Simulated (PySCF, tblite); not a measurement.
# C7H7F: protonation

Aim: compute the protonation of C7H7F (`Cc1cccc(F)c1`).

Computed with tblite 0.8.0 and PySCF 2.14.0 and routines of our own; the level stands in each step. Atoms count from 0.

### 1 The starting structure

15 atoms, charge 0, multiplicity 1; geometry from: start built from the parent or by distance geometry.

### 2 Optimising the geometry with GFN2-xTB

Job settings and geometry (Å):

```
{"job": {"kind": "relax", "xc": "GFN2-xTB", "basis": "xTB"}, "charge": 0, "multiplicity": 1}
C      2.239400    -0.144600    -0.090400
C      0.712300    -0.034000    -0.052000
C     -0.035400    -1.190500     0.024000
C     -1.435000    -1.145200     0.053000
C     -2.039900     0.088800     0.086400
C     -1.290800     1.243400     0.017000
F     -1.978900     2.425600     0.021100
C      0.100800     1.196500    -0.021000
H      2.568500    -0.802000    -0.894800
H      2.636900    -0.508100     0.875000
H      2.601800     0.872900    -0.254600
H      0.414600    -2.161400     0.019400
H     -2.033000    -2.078800     0.129000
H     -3.127000     0.117400     0.108000
H      0.656800     2.136000    -0.063900
```

The run is started by

```console
OMP_NUM_THREADS=1 python redox_run.py task.json out
```

One launch serves the whole session: the jobs run in the order shown.

The log of the run:

```text
step      E/eV     max force
  0    -633.37402    1.596
  1    -633.44556    0.730
  2    -633.47396    0.440
  3    -633.49950    0.304
  4    -633.50651    0.191
  5    -633.51125    0.125
  6    -633.51407    0.142
  7    -633.51582    0.099
  8    -633.51631    0.041
  9    -633.51649    0.028
 10    -633.51663    0.030
 11    -633.51675    0.022
 12    -633.51682    0.017
 13    -633.51685    0.016
 14    -633.51688    0.015
 15    -633.51692    0.016
 16    -633.51695    0.014
 17    -633.51698    0.015
 18    -633.51701    0.012
 19    -633.51703    0.014
 20    -633.51705    0.014
 21    -633.51706    0.010
 22    -633.51707    0.010
 23    -633.51708    0.008
```

The steps of the relaxation:

```tsv
step	energy from step 0 (eV)	largest force (eV/Å)
0	0.0000	1.5964
1	-0.0715	0.7295
2	-0.0999	0.4399
3	-0.1255	0.3040
4	-0.1325	0.1906
5	-0.1372	0.1250
6	-0.1400	0.1417
7	-0.1418	0.0991
8	-0.1423	0.0408
9	-0.1425	0.0284
10	-0.1426	0.0305
11	-0.1427	0.0224
12	-0.1428	0.0166
13	-0.1428	0.0158
14	-0.1429	0.0146
15	-0.1429	0.0158
16	-0.1429	0.0140
17	-0.1430	0.0153
18	-0.1430	0.0116
19	-0.1430	0.0142
20	-0.1430	0.0142
21	-0.1430	0.0100
22	-0.1431	0.0105
23	-0.1431	0.0079
```

Close pairs (by a distance rule), those that changed most:

```tsv
bond	before (Å)	after (Å)	change (Å)
C0–C1	1.532	1.498	-0.034
C3–H12	1.111	1.080	-0.032
C2–C3	1.401	1.383	-0.018
C5–F6	1.368	1.352	-0.016
C0–H9	1.106	1.090	-0.016
C7–H14	1.093	1.079	-0.014
C1–C7	1.374	1.388	+0.013
C1–C2	1.379	1.391	+0.012
```

The end geometry stands in the next job.

### 3 Vibrational analysis with GFN2-xTB

Job settings and geometry (Å):

```
{"job": {"kind": "ir", "xc": "GFN2-xTB", "basis": "xTB"}, "charge": 0, "multiplicity": 1}
C      2.218156    -0.118668    -0.085062
C      0.723465    -0.039683    -0.033813
C     -0.040359    -1.201468     0.019114
C     -1.420829    -1.144154     0.072837
C     -2.073242     0.077407     0.075161
C     -1.305930     1.224864     0.023331
F     -1.922599     2.427788     0.023782
C      0.074868     1.186953    -0.031069
H      2.537228    -0.792708    -0.878055
H      2.605489    -0.507193     0.856367
H      2.655073     0.860625    -0.259792
H      0.456501    -2.160559     0.017016
H     -1.997151    -2.056267     0.112181
H     -3.148418     0.147065     0.115031
H      0.628921     2.111976    -0.070853
```

The log of the run:

```text
mode    cm-1     km/mol
  1     -28.9      0.32
  2     197.2      0.09
  3     222.6      2.39
  4     283.4      1.98
  5     411.7      0.29
  6     420.7      4.28
  7     483.3      3.96
  8     511.9      1.94
  9     530.2      3.71
 10     645.9      0.01
 11     728.2      9.05
 12     789.9     41.76
 13     876.3      1.11
 14     891.9      1.49
 15     927.4      0.00
 16     958.1     38.20
 17     993.4      3.88
 18    1016.0     22.90
 19    1031.5     10.37
 20    1115.2      1.31
 21    1150.4     55.43
 22    1184.0      3.13
 23    1257.7     16.10
 24    1275.5     37.98
 25    1327.5      1.22
 26    1403.4      7.07
 27    1439.8     18.91
 28    1476.4     13.49
 29    1479.0     27.35
 30    1485.1     15.77
 31    1592.2     36.44
 32    1609.0     46.63
 33    3008.7     21.79
 34    3026.8     18.92
 35    3052.2     20.18
 36    3082.2     11.55
 37    3093.2     40.98
 38    3103.2     16.53
 39    3113.4     17.08
ZPE 306.385  H(298)-E 327.906  G(298)-E 223.650 kJ/mol  S 349.68 J/(mol K)
```

The strongest bands and the atoms that carry them (share of the mass-weighted mode):

```tsv
cm⁻¹	km/mol	atoms
790	41.8	H13 23 %, H11 22 %, H12 19 %, H14 11 %
958	38.2	C2 16 %, C7 15 %, C0 13 %, F6 11 %
1150	55.4	H14 49 %, C5 14 %, H11 13 %
1276	38.0	C1 32 %, C5 19 %, H11 13 %, C3 10 %
1479	27.4	H10 20 %, C3 13 %, C1 11 %, H9 10 %
1592	36.4	C4 29 %, C1 24 %, C5 14 %
1609	46.6	C7 22 %, C2 22 %, C3 19 %, C5 19 %
3093	41.0	H12 53 %, H11 34 %
```

### 4 Optimising the geometry at PBE0-D3(BJ)/def2-SVP

Settings changed since step 3:

```diff
@@ -1,2 +1,2 @@
-{"job": {"kind": "ir", "xc": "GFN2-xTB", "basis": "xTB"}, "charge": 0, "multiplicity": 1}
+{"job": {"xc": "PBE0", "basis": "def2-SVP", "d3": "d3bj", "grid": 1, "kind": "geom"}, "charge": 0, "multiplicity": 1}
 C      2.218156    -0.118668    -0.085062
```

The log of the run:

```text
step   0  E = -370.12570737  max force = 0.017228
step   1  E = -370.12721999  max force = 0.002621
step   2  E = -370.12723720  max force = 0.000485
step   3  E = -370.12723701  max force = 0.000447
optimisation converged
```

Run time: 33 s. Hardware: 1 thread of Arm Neoverse V2, shared host; peak memory 0.58 GiB.

Relaxation path:

```tsv
step	energy from step 0 (eV)	largest force component (eV/Å)
0	0.0000	0.8859
1	-0.0412	0.1348
2	-0.0416	0.0249
3	-0.0416	0.0230
```

Close pairs (by a distance rule), those that changed most:

```tsv
bond	before (Å)	after (Å)	change (Å)
C5–F6	1.352	1.334	-0.018
C7–H14	1.079	1.092	+0.013
C4–H13	1.078	1.091	+0.013
C3–H12	1.080	1.092	+0.013
C2–H11	1.080	1.093	+0.013
C0–H9	1.090	1.102	+0.012
C0–H8	1.089	1.101	+0.012
C0–H10	1.086	1.099	+0.012
```

The end geometry stands in the next job.

```tsv
at the end point	value
point group (found at 0.08 Å tolerance)	C1
rotational constants (GHz, main isotopes)	3.668, 1.762, 1.199
dipole moment (D)	1.69
```

### 5 Harmonic vibrations (C7H7F): PBE0-D3(BJ)/def2-SVP

Job settings and geometry (Å):

```
{"job": {"xc": "PBE0", "basis": "def2-SVP", "d3": "d3bj", "grid": 2, "kind": "hessian"}, "charge": 0, "multiplicity": 1}
C      2.225529    -0.145647    -0.085396
C      0.727525    -0.052509    -0.037596
C     -0.058657    -1.212029     0.019626
C     -1.447208    -1.129063     0.077924
C     -2.087414     0.110066     0.079628
C     -1.301225     1.252417     0.021371
F     -1.889369     2.449927     0.019736
C      0.086444     1.189436    -0.036994
H      2.556931    -0.829844    -0.881406
H      2.626222    -0.535651     0.864138
H      2.686365     0.835201    -0.265340
H      0.427037    -2.191091     0.017337
H     -2.044983    -2.042447     0.121015
H     -3.173671     0.202448     0.122876
H      0.654014     2.121200    -0.082420
```

The log of the run:

```text
coarse grid: 13032 points
cycle   1  E = -370.0193470250  dE =  1.179e+00  |g| = 5.064e-01  |ddm| = 4.571e+00
cycle   2  E = -369.9970545923  dE =  2.229e-02  |g| = 6.229e-01  |ddm| = 1.143e+00
cycle   3  E = -370.0721475790  dE = -7.509e-02  |g| = 9.209e-02  |ddm| = 6.166e-01
cycle   4  E = -370.0741754606  dE = -2.028e-03  |g| = 3.476e-02  |ddm| = 1.411e-01
cycle   5  E = -370.0744820183  dE = -3.066e-04  |g| = 1.147e-02  |ddm| = 4.756e-02
cycle   6  E = -370.0745141874  dE = -3.217e-05  |g| = 2.188e-03  |ddm| = 1.593e-02
cycle   7  E = -370.0745152654  dE = -1.078e-06  |g| = 7.569e-04  |ddm| = 3.373e-03
final grid: 127664 points
cycle   8  E = -370.1272849860  dE = -2.928e-05  |g| = 7.644e-03  |ddm| = 3.887e-02
cycle   9  E = -370.1272782218  dE =  6.764e-06  |g| = 9.703e-03  |ddm| = 1.947e-02
cycle  10  E = -370.1272999091  dE = -2.169e-05  |g| = 1.362e-03  |ddm| = 1.186e-02
cycle  11  E = -370.1273003077  dE = -3.986e-07  |g| = 2.338e-04  |ddm| = 1.699e-03
cycle  12  E = -370.1273003187  dE = -1.095e-08  |g| = 1.275e-04  |ddm| = 3.705e-04
cycle  13  E = -370.1273003228  dE = -4.135e-09  |g| = 1.461e-05  |ddm| = 1.583e-04
cycle  14  E = -370.1273003228  dE = -5.014e-11  |g| = 4.292e-06  |ddm| = 2.323e-05
converged SCF energy = -370.1273003228

mode    cm-1
  1     -42.4
  2     211.2
  3     243.8
  4     297.7
  5     454.7
  6     459.8
  7     520.0
  8     537.7
  9     580.5
 10     705.5
 11     748.9
 12     799.1
 13     879.6
 14     915.2
 15     962.2
 16    1001.9
 17    1012.2
 18    1021.8
 19    1046.6
 20    1099.4
 21    1164.3
 22    1183.3
 23    1293.2
 24    1324.5
 25    1393.2
 26    1400.3
 27    1448.8
 28    1455.3
 29    1509.4
 30    1542.5
 31    1682.0
 32    1703.0
 33    3058.3
 34    3141.7
 35    3170.6
 36    3204.6
 37    3221.5
 38    3225.5
 39    3241.5
ZPE 316.434  H(298)-E 337.121  G(298)-E 234.614 kJ/mol  S 343.81 J/(mol K)
```

It took 9.3 min on 1 thread of Arm Neoverse V2, shared host; peak memory 2.1 GiB.

Zero-point energy 316.43 kJ/mol (xTB gave 306.38). The log holds an imaginary mode, so this geometry is no minimum and the value is not that of one.

### 6 Optimising the geometry at PBE0-D3(BJ)/def2-SVP

Job settings and geometry (Å):

```
{"job": {"xc": "PBE0", "basis": "def2-SVP", "d3": "d3bj", "grid": 1, "kind": "geom"}, "charge": 0, "multiplicity": 1}
C      2.225618    -0.144762    -0.080660
C      0.727256    -0.053271    -0.042285
C     -0.059176    -1.212444     0.012355
C     -1.447825    -1.129137     0.073924
C     -2.087416     0.110030     0.080467
C     -1.300768     1.252421     0.023580
F     -1.888843     2.449975     0.024608
C      0.086504     1.189161    -0.037618
H      2.560989    -0.938392    -0.780107
H      2.628965    -0.398325     0.924421
H      2.680750     0.814188    -0.395353
H      0.426059    -2.191684     0.004517
H     -2.045820    -2.042505     0.114190
H     -3.173602     0.202790     0.124722
H      0.654196     2.120871    -0.083245
```

The log of the run:

```text
step   0  E = -370.12710711  max force = 0.005771
step   1  E = -370.12442805  max force = 0.024090
step   2  E = -370.12661357  max force = 0.011428
step   3  E = -370.12724280  max force = 0.002044
step   4  E = -370.12726502  max force = 0.002069
step   5  E = -370.12724773  max force = 0.002972
step   6  E = -370.12731832  max force = 0.001328
step   7  E = -370.12732261  max force = 0.000842
step   8  E = -370.12732547  max force = 0.000174
optimisation converged
```

It took 76 s on 1 thread of Arm Neoverse V2, shared host; peak memory 0.59 GiB.

Step by step: (the energy doesn't fall at every step)

```tsv
step	energy from step 0 (eV)	largest force component (eV/Å)
0	0.0000	0.2968
1	0.0729	1.2388
2	0.0134	0.5877
3	-0.0037	0.1051
4	-0.0043	0.1064
5	-0.0038	0.1528
6	-0.0057	0.0683
7	-0.0059	0.0433
8	-0.0059	0.0089
```

Close pairs (by a distance rule), those that changed most:

```tsv
bond	before (Å)	after (Å)	change (Å)
C0–H9	1.112	1.102	-0.010
C0–H8	1.110	1.101	-0.009
C0–H10	1.107	1.099	-0.008
C5–F6	1.334	1.333	-0.001
C3–C4	1.395	1.394	-0.000
C0–C1	1.502	1.501	-0.000
C4–C5	1.388	1.388	-0.000
C1–C7	1.398	1.398	-0.000
```

The final coordinates are the input of the step that follows.

```tsv
at the end point	value
point group (found at 0.08 Å tolerance)	C1
rotational constants (GHz, main isotopes)	3.668, 1.763, 1.200
dipole moment (D)	1.67
```

### 7 Harmonic vibrations (C₇H₇F): PBE0-D3(BJ)/def2-SVP

Job settings and geometry (Å):

```
{"job": {"xc": "PBE0", "basis": "def2-SVP", "d3": "d3bj", "grid": 2, "kind": "hessian"}, "charge": 0, "multiplicity": 1}
C      2.196897    -0.388437    -0.040685
C      0.717678    -0.132758    -0.027598
C     -0.193130    -1.198125    -0.012544
C     -1.565084    -0.963065     0.022628
C     -2.063878     0.338555     0.041453
C     -1.154841     1.387138     0.023773
F     -1.607835     2.640866     0.037676
C      0.217953     1.172395    -0.010622
H      2.461617    -1.169915    -0.769060
H      2.543185    -0.735001     0.946634
H      2.762698     0.519175    -0.292030
H      0.180922    -2.225075    -0.029718
H     -2.261186    -1.805195     0.033205
H     -3.133789     0.551862     0.066394
H      0.885921     2.036342    -0.025688
```

The log of the run:

```text
coarse grid: 13032 points
cycle   1  E = -370.0201053672  dE =  1.183e+00  |g| = 5.063e-01  |ddm| = 4.567e+00
cycle   2  E = -369.9980333748  dE =  2.207e-02  |g| = 6.219e-01  |ddm| = 1.142e+00
cycle   3  E = -370.0728818788  dE = -7.485e-02  |g| = 9.193e-02  |ddm| = 6.151e-01
cycle   4  E = -370.0749021057  dE = -2.020e-03  |g| = 3.472e-02  |ddm| = 1.409e-01
cycle   5  E = -370.0752082176  dE = -3.061e-04  |g| = 1.144e-02  |ddm| = 4.750e-02
cycle   6  E = -370.0752401910  dE = -3.197e-05  |g| = 2.186e-03  |ddm| = 1.592e-02
cycle   7  E = -370.0752412662  dE = -1.075e-06  |g| = 7.563e-04  |ddm| = 3.371e-03
final grid: 127664 points
cycle   8  E = -370.1272854250  dE = -2.505e-05  |g| = 7.356e-03  |ddm| = 3.736e-02
cycle   9  E = -370.1272792920  dE =  6.133e-06  |g| = 9.287e-03  |ddm| = 1.932e-02
cycle  10  E = -370.1272994034  dE = -2.011e-05  |g| = 1.331e-03  |ddm| = 1.143e-02
cycle  11  E = -370.1272997840  dE = -3.806e-07  |g| = 2.193e-04  |ddm| = 1.639e-03
cycle  12  E = -370.1272997937  dE = -9.720e-09  |g| = 1.219e-04  |ddm| = 3.589e-04
cycle  13  E = -370.1272997974  dE = -3.749e-09  |g| = 1.355e-05  |ddm| = 1.489e-04
cycle  14  E = -370.1272997975  dE = -4.638e-11  |g| = 4.193e-06  |ddm| = 2.035e-05
converged SCF energy = -370.1272997975

mode    cm-1
  1     -32.1
  2     209.9
  3     243.2
  4     298.0
  5     454.8
  6     459.6
  7     520.4
  8     538.0
  9     580.5
 10     705.7
 11     749.6
 12     799.8
 13     880.5
 14     915.8
 15     962.6
 16    1002.5
 17    1013.8
 18    1022.0
 19    1046.7
 20    1100.3
 21    1165.3
 22    1184.1
 23    1293.9
 24    1326.7
 25    1393.8
 26    1401.1
 27    1448.3
 28    1457.0
 29    1509.9
 30    1543.6
 31    1683.3
 32    1704.0
 33    3057.4
 34    3141.0
 35    3170.1
 36    3202.9
 37    3219.7
 38    3223.6
 39    3239.5
ZPE 316.418  H(298)-E 337.164  G(298)-E 234.338 kJ/mol  S 344.88 J/(mol K)
```

Wall time 9 min (1 thread of Arm Neoverse V2, shared host); peak memory 2.1 GiB.

Zero-point energy 316.42 kJ/mol (xTB gave 306.38). The log holds an imaginary mode, so this geometry is no minimum and the value is not that of one.

### 8 Single point (C7H7F): wB97X-D3(BJ)/def2-TZVP

Geometry: PBE0-D3(BJ)/def2-SVP.

Settings changed since step 7:

```diff
@@ -1,2 +1,2 @@
-{"job": {"xc": "PBE0", "basis": "def2-SVP", "d3": "d3bj", "grid": 2, "kind": "hessian"}, "charge": 0, "multiplicity": 1}
+{"job": {"kind": "sp", "xc": "wB97X", "basis": "def2-TZVP", "d3": "d3bj", "grid": 2}, "charge": 0, "multiplicity": 1}
 C      2.196897    -0.388437    -0.040685
```

The log of the run:

```text
coarse grid: 13032 points
cycle   1  E = -371.0473077111  dE =  1.683e+00  |g| = 5.157e-01  |ddm| = 5.407e+00
cycle   2  E = -371.0658230184  dE = -1.852e-02  |g| = 5.010e-01  |ddm| = 1.193e+00
cycle   3  E = -371.1020546873  dE = -3.623e-02  |g| = 5.751e-02  |ddm| = 7.303e-01
cycle   4  E = -371.1026978287  dE = -6.431e-04  |g| = 2.374e-02  |ddm| = 9.533e-02
cycle   5  E = -371.1028207998  dE = -1.230e-04  |g| = 5.590e-03  |ddm| = 3.743e-02
cycle   6  E = -371.1028278077  dE = -7.008e-06  |g| = 1.045e-03  |ddm| = 8.109e-03
final grid: 127664 points
cycle   7  E = -371.0827584933  dE = -6.361e-05  |g| = 4.917e-03  |ddm| = 7.594e-02
cycle   8  E = -371.0827593197  dE = -8.264e-07  |g| = 4.540e-03  |ddm| = 1.470e-02
cycle   9  E = -371.0827619733  dE = -2.654e-06  |g| = 5.116e-04  |ddm| = 6.506e-03
cycle  10  E = -371.0827620153  dE = -4.199e-08  |g| = 1.851e-04  |ddm| = 1.047e-03
cycle  11  E = -371.0827620242  dE = -8.930e-09  |g| = 2.651e-05  |ddm| = 2.108e-04
converged SCF energy = -371.0827620242
```

Wall time 22 s (1 thread of Arm Neoverse V2, shared host); peak memory 1.2 GiB.

### 9 Optimising the geometry with GFN2-xTB

This step treats C7H8F+, `CC1=CC(=[F+])CC=C1`.

Job settings and geometry (Å):

```
{"job": {"kind": "relax", "xc": "GFN2-xTB", "basis": "xTB"}, "charge": 1, "multiplicity": 1}
C      2.213100    -0.394600    -0.046000
C      0.706900    -0.124100    -0.050600
C     -0.175700    -1.205700    -0.009400
C     -1.567600    -0.948400     0.002000
C     -2.067100     0.334700     0.052800
C     -1.165800     1.385400     0.015000
F     -1.607400     2.646700     0.026700
C      0.229400     1.181400    -0.005600
H      2.470600    -1.176800    -0.770300
H      2.533800    -0.737700     0.951900
H      2.755800     0.515200    -0.298900
H      0.172500    -2.231800    -0.029800
H     -2.272400    -1.802900     0.049800
H     -3.126400     0.549900     0.057500
H      0.878400     2.053300    -0.025200
H     -1.965300     0.395100    -0.990900
```

The log of the run:

```text
step      E/eV     max force
  0    -633.36666    4.888
  1    -633.86074    2.599
  2    -634.05109    1.592
  3    -634.25007    1.220
  4    -634.32397    1.121
  5    -634.41345    0.762
  6    -634.46700    0.663
  7    -634.51013    0.593
  8    -634.55306    0.527
  9    -634.58269    0.437
 10    -634.60534    0.369
 11    -634.62764    0.290
 12    -634.64618    0.284
 13    -634.65729    0.241
 14    -634.66422    0.194
 15    -634.66981    0.184
 16    -634.67585    0.230
 17    -634.68269    0.329
 18    -634.68851    0.320
 19    -634.69257    0.209
 20    -634.69573    0.132
 21    -634.69871    0.134
 22    -634.70204    0.190
 23    -634.70579    0.212
 24    -634.70982    0.181
 25    -634.71306    0.151
 26    -634.71540    0.112
 27    -634.71728    0.122
 28    -634.71939    0.117
 29    -634.72167    0.118
 30    -634.72369    0.100
 31    -634.72489    0.076
 32    -634.72563    0.077
 33    -634.72631    0.079
 34    -634.72716    0.098
 35    -634.72820    0.093
 36    -634.72940    0.094
 37    -634.73075    0.091
 38    -634.73242    0.105
 39    -634.73435    0.167
 40    -634.73643    0.135
 41    -634.73822    0.108
 42    -634.73960    0.072
 43    -634.74044    0.057
 44    -634.74098    0.068
 45    -634.74135    0.044
 46    -634.74162    0.036
 47    -634.74181    0.047
 48    -634.74196    0.044
 49    -634.74205    0.022
 50    -634.74209    0.014
 51    -634.74211    0.016
 52    -634.74215    0.025
 53    -634.74220    0.028
 54    -634.74226    0.022
 55    -634.74230    0.013
 56    -634.74232    0.011
 57    -634.74233    0.008
```

Along the way: (not every step is listed)

```tsv
step	energy from step 0 (eV)	largest force (eV/Å)
0	0.0000	4.8877
1	-0.4941	2.5994
2	-0.6844	1.5917
3	-0.8834	1.2200
4	-0.9573	1.1206
5	-1.0468	0.7622
6	-1.1003	0.6627
7	-1.1435	0.5934
8	-1.1864	0.5271
12	-1.2795	0.2842
16	-1.3092	0.2297
20	-1.3291	0.1318
24	-1.3432	0.1815
28	-1.3527	0.1165
32	-1.3590	0.0774
36	-1.3627	0.0942
40	-1.3698	0.1350
44	-1.3743	0.0681
48	-1.3753	0.0444
52	-1.3755	0.0245
53	-1.3755	0.0285
54	-1.3756	0.0221
55	-1.3756	0.0132
56	-1.3757	0.0107
57	-1.3757	0.0079
```

Distances of close pairs at the start and the end, largest changes first:

```tsv
bond	before (Å)	after (Å)	change (Å)
C3–C4	1.378	1.467	+0.089
C4–C5	1.385	1.466	+0.081
C0–C1	1.530	1.466	-0.064
C2–C3	1.416	1.355	-0.060
C4–H15	1.050	1.103	+0.053
C5–C7	1.410	1.365	-0.045
C3–H12	1.109	1.080	-0.028
C5–F6	1.336	1.312	-0.024
```

The final coordinates are the input of the step that follows.

### 10 Vibrational analysis with GFN2-xTB

Job settings and geometry (Å):

```
{"job": {"kind": "ir", "xc": "GFN2-xTB", "basis": "xTB"}, "charge": 1, "multiplicity": 1}
C      2.193365    -0.382086     0.042792
C      0.752796    -0.119354    -0.032575
C     -0.163520    -1.203499    -0.066721
C     -1.501670    -0.998313    -0.129896
C     -2.078002     0.350384    -0.168536
C     -1.081322     1.424863    -0.124605
F     -1.545476     2.651626    -0.157544
C      0.263303     1.197515    -0.058260
H      2.482704    -1.182363    -0.639192
H      2.436851    -0.749936     1.044629
H      2.788991     0.506511    -0.146124
H      0.232553    -2.207981    -0.042615
H     -2.187516    -1.832851    -0.154678
H     -2.807133     0.479487     0.648778
H      0.946351     2.034286    -0.028697
H     -2.719277     0.471574    -1.057681
```

The log of the run:

```text
mode    cm-1     km/mol
  1      45.6      5.53
  2     141.4     14.71
  3     176.3      5.77
  4     294.5      2.58
  5     308.4      4.87
  6     428.4      7.18
  7     451.4     10.07
  8     463.4      8.42
  9     502.3      4.11
 10     551.4     23.00
 11     713.6      3.23
 12     745.6     42.45
 13     834.6      1.41
 14     885.8     13.79
 15     934.7     38.76
 16     936.4      6.60
 17     950.8      5.09
 18     968.0     46.52
 19     998.2     17.22
 20    1007.0      3.12
 21    1032.6     13.99
 22    1143.2    103.77
 23    1180.2     16.24
 24    1221.6     65.04
 25    1257.7    218.90
 26    1275.8    116.36
 27    1343.9    201.57
 28    1363.1     59.70
 29    1391.0     49.15
 30    1400.8     29.78
 31    1437.5     83.80
 32    1464.4     74.60
 33    1503.7    199.96
 34    1602.2    439.24
 35    2838.8     39.59
 36    2895.8     60.67
 37    2956.9     19.84
 38    3014.6     23.05
 39    3067.4      2.70
 40    3087.9      4.79
 41    3096.7      5.16
 42    3102.0      2.94
ZPE 329.067  H(298)-E 351.836  G(298)-E 245.330 kJ/mol  S 357.22 J/(mol K)
```

Which atoms move in the most intense modes:

```tsv
cm⁻¹	km/mol	atoms
1143	103.8	H14 29 %, H11 21 %
1258	218.9	H15 19 %, H13 19 %, H11 13 %, H12 13 %
1276	116.4	H15 25 %, H13 25 %, H11 12 %, C1 10 %
1344	201.6	H8 41 %, H9 37 %, C0 12 %
1438	83.8	H8 24 %, C1 20 %, H10 16 %, C0 11 %
1464	74.6	C1 35 %, C7 16 %, H10 14 %
1504	200.0	C5 34 %, C3 21 %, C7 20 %, C2 15 %
1602	439.2	C2 27 %, C3 25 %, C7 20 %, C5 19 %
```

(Part 1 of 4 ends here.)
